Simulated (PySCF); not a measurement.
# BH₉NPSi₂: a tour of settings, part 2 of 2

PySCF 2.14.0. Atoms count from 0. The steps go on from the part before.

## 5. TDDFT and polarisability: revPBE/cc-pVDZ

Job settings and geometry (Å):

```
{"job": {"kind": "uv", "xc": "revPBE", "basis": "cc-pVDZ", "nstates": 3, "ntriplets": 0, "tda": true}, "charge": 0, "multiplicity": 1}
Si    -1.604429    -1.253009    -0.144430
N     -0.277593    -0.215960     0.369481
Si    -0.636591     1.491749     0.617217
B      1.020719    -0.723357     0.525798
P      2.507600     0.371053     0.980720
H     -2.672322    -1.122384     0.847662
H     -2.035411    -0.776930    -1.462026
H     -1.116429    -2.625346    -0.214405
H     -2.068604     1.571590     0.900603
H      0.159851     1.966347     1.746670
H     -0.318111     2.204214    -0.625279
H      1.205768    -1.880815     0.446117
H      3.468217    -0.334389     0.279166
H      2.366657     1.326765    -0.009437
```

Method: TDA revPBE/cc-pVDZ, vertical, gas phase, core orbitals frozen in the response.

The log of the run:

```text
coarse grid: 12600 points
cycle   1  E = -1005.0757111409  dE =  2.079e-01  |g| = 4.792e-01  |ddm| = 6.968e+00
cycle   2  E = -1004.8975976704  dE =  1.781e-01  |g| = 9.720e-01  |ddm| = 2.430e+00
cycle   3  E = -1005.1294401333  dE = -2.318e-01  |g| = 1.413e-01  |ddm| = 1.452e+00
cycle   4  E = -1005.1347371701  dE = -5.297e-03  |g| = 4.485e-02  |ddm| = 3.483e-01
cycle   5  E = -1005.1353591712  dE = -6.220e-04  |g| = 1.334e-02  |ddm| = 1.199e-01
cycle   6  E = -1005.1354185161  dE = -5.934e-05  |g| = 3.845e-03  |ddm| = 3.421e-02
cycle   7  E = -1005.1354245128  dE = -5.997e-06  |g| = 8.430e-04  |ddm| = 1.164e-02
final grid: 106328 points
cycle   8  E = -1005.1635465797  dE = -1.506e-05  |g| = 8.867e-03  |ddm| = 7.366e-02
cycle   9  E = -1005.1634699931  dE =  7.659e-05  |g| = 1.910e-02  |ddm| = 4.632e-02
cycle  10  E = -1005.1635675629  dE = -9.757e-05  |g| = 2.118e-03  |ddm| = 2.983e-02
cycle  11  E = -1005.1635686485  dE = -1.086e-06  |g| = 5.413e-04  |ddm| = 4.271e-03
cycle  12  E = -1005.1635687581  dE = -1.097e-07  |g| = 6.239e-05  |ddm| = 1.162e-03
cycle  13  E = -1005.1635687595  dE = -1.364e-09  |g| = 1.144e-05  |ddm| = 1.625e-04
cycle  14  E = -1005.1635687595  dE = -3.706e-11  |g| = 2.995e-06  |ddm| = 3.894e-05
converged SCF energy = -1005.1635687595

Static polarisability (au): isotropic 92.469, principal 70.751 90.935 115.723

Singlet excitations
state   eV       nm        f      main configurations
  1   5.1340    241.5   0.02975   H->L+1 0.72, H->L 0.26
  2   5.2341    236.9   0.07679   H->L 0.67, H->L+1 0.27
  3   6.1325    202.2   0.00578   H->L+2 0.93
```

Run time: 15 s. Hardware: 1 thread of Arm Neoverse V1, shared host; peak memory 0.52 GiB.

Frontier orbitals and where they lie:

| orbital | eV | atoms |
| --- | --- | --- |
| HOMO−3 | -8.27 | Si0 25 %, H7 20 %, Si2 16 % |
| HOMO−2 | -7.49 | P4 35 %, B3 24 %, H11 11 % |
| HOMO−1 | -7.06 | N1 40 %, B3 18 %, Si0 8 % |
| HOMO | -5.76 | P4 70 %, B3 11 %, N1 9 % |
| LUMO | -1.14 | B3 62 %, P4 11 %, N1 10 % |
| LUMO+1 | -0.65 | Si2 38 %, Si0 31 %, N1 7 % |
| LUMO+2 | 0.27 | Si0 24 %, Si2 24 %, P4 17 % |

With each of the 3 states as a Gaussian band of 0.4 eV half-width at 1/e, the curve within the window shown has maxima at 238 nm (ε 4,300) L/(mol cm). Beyond the last state computed it falls off for lack of states. The curve at chosen wavelengths:

nm, ε (L/mol/cm) and a bar:
```
      193        134 
      196        183 
      199        225 #
      203        261 #
      206        288 #
      209        345 ##
      212        470 ##
      215        703 ####
      219       1222 ########
      222       1764 ############
      225       2392 ################
      228       3034 #####################
      231       3604 #########################
      235       4119 #############################
      238       4260 ##############################
      241       4178 #############################
      244       3902 ###########################
      247       3482 ########################
      251       2804 ###################
      254       2279 ################
      257       1789 ############
      260       1359 #########
      263       1001 ######
      267        639 ####
      270        442 ##
      273        299 #
```

Further results of this job:

```
           property  computed
  dipole moment (D)      1.55
polarisability (Å³)     13.70
 HOMO–LUMO gap (eV)      4.62
      −ε(HOMO) (eV)      5.76
```

## 6. Shielding tensors: PW91/pcSseg-1

The job, as its differences from that of step 5:

```diff
@@ -1,2 +1,2 @@
-{"job": {"kind": "uv", "xc": "revPBE", "basis": "cc-pVDZ", "nstates": 3, "ntriplets": 0, "tda": true}, "charge": 0, "multiplicity": 1}
+{"job": {"kind": "nmr", "xc": "PW91", "basis": "pcSseg-1", "pop": false}, "charge": 0, "multiplicity": 1}
 Si    -1.604429    -1.253009    -0.144430
```

Level: GIAO PW91/pcSseg-1 NMR shielding, non-relativistic, gas phase.

The log of the run:

```text
coarse grid: 12600 points
cycle   1  E = -1005.1745570988  dE =  1.610e-01  |g| = 5.238e-01  |ddm| = 3.374e+00
cycle   2  E = -1004.9555583350  dE =  2.190e-01  |g| = 1.081e+00  |ddm| = 1.518e+00
cycle   3  E = -1005.2352437789  dE = -2.797e-01  |g| = 1.543e-01  |ddm| = 1.140e+00
cycle   4  E = -1005.2411905504  dE = -5.947e-03  |g| = 4.810e-02  |ddm| = 2.183e-01
cycle   5  E = -1005.2418276128  dE = -6.371e-04  |g| = 1.356e-02  |ddm| = 7.306e-02
cycle   6  E = -1005.2418803937  dE = -5.278e-05  |g| = 5.661e-03  |ddm| = 2.625e-02
cycle   7  E = -1005.2418909040  dE = -1.051e-05  |g| = 8.544e-04  |ddm| = 9.511e-03
cycle   8  E = -1005.2418911769  dE = -2.729e-07  |g| = 1.610e-04  |ddm| = 1.565e-03
final grid: 106328 points
cycle   9  E = -1005.2723613532  dE = -2.008e-05  |g| = 6.487e-03  |ddm| = 2.718e-02
cycle  10  E = -1005.2723213599  dE =  3.999e-05  |g| = 1.431e-02  |ddm| = 1.896e-02
cycle  11  E = -1005.2723712777  dE = -4.992e-05  |g| = 1.384e-03  |ddm| = 1.353e-02
cycle  12  E = -1005.2723716957  dE = -4.180e-07  |g| = 3.920e-04  |ddm| = 1.391e-03
cycle  13  E = -1005.2723717500  dE = -5.435e-08  |g| = 4.873e-05  |ddm| = 6.931e-04
cycle  14  E = -1005.2723717509  dE = -8.420e-10  |g| = 1.080e-05  |ddm| = 9.663e-05
converged SCF energy = -1005.2723717509

GIAO shielding tensors (ppm)
atom      isotropic    diamagn.    paramagn.     s11        s22        s33       span
  0 Si     364.063     881.177    -517.114    288.325    358.546    445.317    156.992
  1 N      143.870     327.582    -183.713     26.972    136.567    268.070    241.097
  2 Si     385.960     882.232    -496.272    349.879    361.752    446.250     96.371
  3 B       38.996     198.675    -159.679    -19.821     31.862    104.947    124.768
  4 P      535.559     969.163    -433.605    481.122    522.237    603.318    122.196
  5 H       26.565      29.504      -2.939     23.132     25.243     31.321      8.189
  6 H       26.596      29.818      -3.223     23.263     24.977     31.548      8.285
  7 H       26.669      29.587      -2.918     23.646     25.563     30.796      7.150
  8 H       26.826      30.047      -3.221     23.373     26.094     31.011      7.639
  9 H       26.629      30.189      -3.560     22.621     27.049     30.216      7.595
 10 H       26.736      30.661      -3.924     23.886     24.784     31.538      7.652
 11 H       25.007      32.045      -7.038     22.053     24.111     28.857      6.804
 12 H       29.703      30.654      -0.951     25.059     26.770     37.280     12.221
 13 H       29.772      31.799      -2.027     24.559     28.741     36.016     11.457
```

Wall time 20 s (1 thread of Arm Neoverse V1, shared host); peak memory 0.67 GiB.

This run: δ Si0 -47.1, N1 123.1, B3 55.0, P4 62.4, H11 6.64, H5 4.98 ppm (means over like atoms).

## 7. Run by run: spin-spin couplings

Couplings (Hz), each a mean over the pairs like the one named, with basis size and wall time:

```csv
run,Si0–H5,P4–H12,B3–H11,B3–P4,N1–B3,Si0–P4,P4–H11,functions,time
OPBE/aug-cc-pVDZ in acetone,-168.3,144.9,133.0,33.2,-22.0,-16.4,14.5,208,28 s
B97-D/6-311G**,-203.3,190.6,138.9,68.2,-24.8,-24.6,20.4,168,41 s
```

## 8. Run by run: NMR shifts

Shifts (ppm), means over like atoms, with basis size and wall time:

| run | H11 | H5 | H12 | Si0 | N1 | P4 | functions | time |
| --- | --- | --- | --- | --- | --- | --- | --- | --- |
| HF/aug-pcSseg-1 | 6.19 | 4.47 | 1.67 | -39.1 | 83.2 | 39.3 | 232 | 14 s |
| PW91/pcSseg-1 | 6.64 | 4.98 | 1.91 | -47.1 | 123.1 | 62.4 | 151 | 20 s |

## 9. Summary of results

What follows sums up all 2 parts.

| quantity | value |
| --- | --- |
| largest coupling of the table (OPBE/aug-cc-pVDZ) | ¹J(Si,H) Si0–H5, -168.3 Hz (mean over like pairs) |
| ¹H shifts against TMS (HF/aug-pcSseg-1, means over atoms taken as alike) | 6.19, 4.47, 1.67 ppm |
| ²⁹Si shifts against TMS (HF/aug-pcSseg-1, means over atoms taken as alike) | -39.1 ppm |
| ¹⁵N shifts against NH3 (HF/aug-pcSseg-1) | 83.2 ppm |
| ³¹P shifts against PH3 (HF/aug-pcSseg-1) | 39.3 ppm |
| shieldings of B (HF/aug-pcSseg-1) | B3 55.6 ppm |
| lowest singlet (revPBE/cc-pVDZ) | 5.13 eV (241 nm), f = 0.030 |
| brightest single state of those computed | state 2, 5.23 eV, f = 0.077 |
| range of J(Si0,H5), mean over like pairs | -203.3 to -168.3 Hz |
| range of the shift of N1 | 83.2 to 123.1 ppm |

Single values in the summary come from the first sound run of each kind (OPBE/aug-cc-pVDZ; HF/aug-pcSseg-1; revPBE/cc-pVDZ), which need not be the best level. In the run at OPBE/aug-cc-pVDZ, the largest coupling of the table is Si0–H5 (mean over like pairs), -168.3 Hz, of which the Fermi-contact term gives -168.8 Hz. Couplings across rotatable bonds belong to this one conformer; where others are populated, the observed values are averages. At HF/aug-pcSseg-1: Shielding is most anisotropic at N1 (span 240 ppm, paramagnetic term -163 ppm). The lowest singlet, at 5.13 eV, is HOMO→LUMO+1 0.72, HOMO→LUMO 0.26 and is weak; of the 3 states computed, the strongest absorption comes from state 2 at 5.23 eV. The coupling Si0–H5, as a mean over pairs of its kind, runs from -203.3 Hz (B97-D/6-311G**) to -168.3 Hz (OPBE/aug-cc-pVDZ in acetone). Among the atoms with a shift in every run: In ppm, N1 moves most: its shift spreads over 39.8 ppm, from 83.2 (HF/aug-pcSseg-1) to 123.1 (PW91/pcSseg-1). Couplings from bases without tight functions are rough.
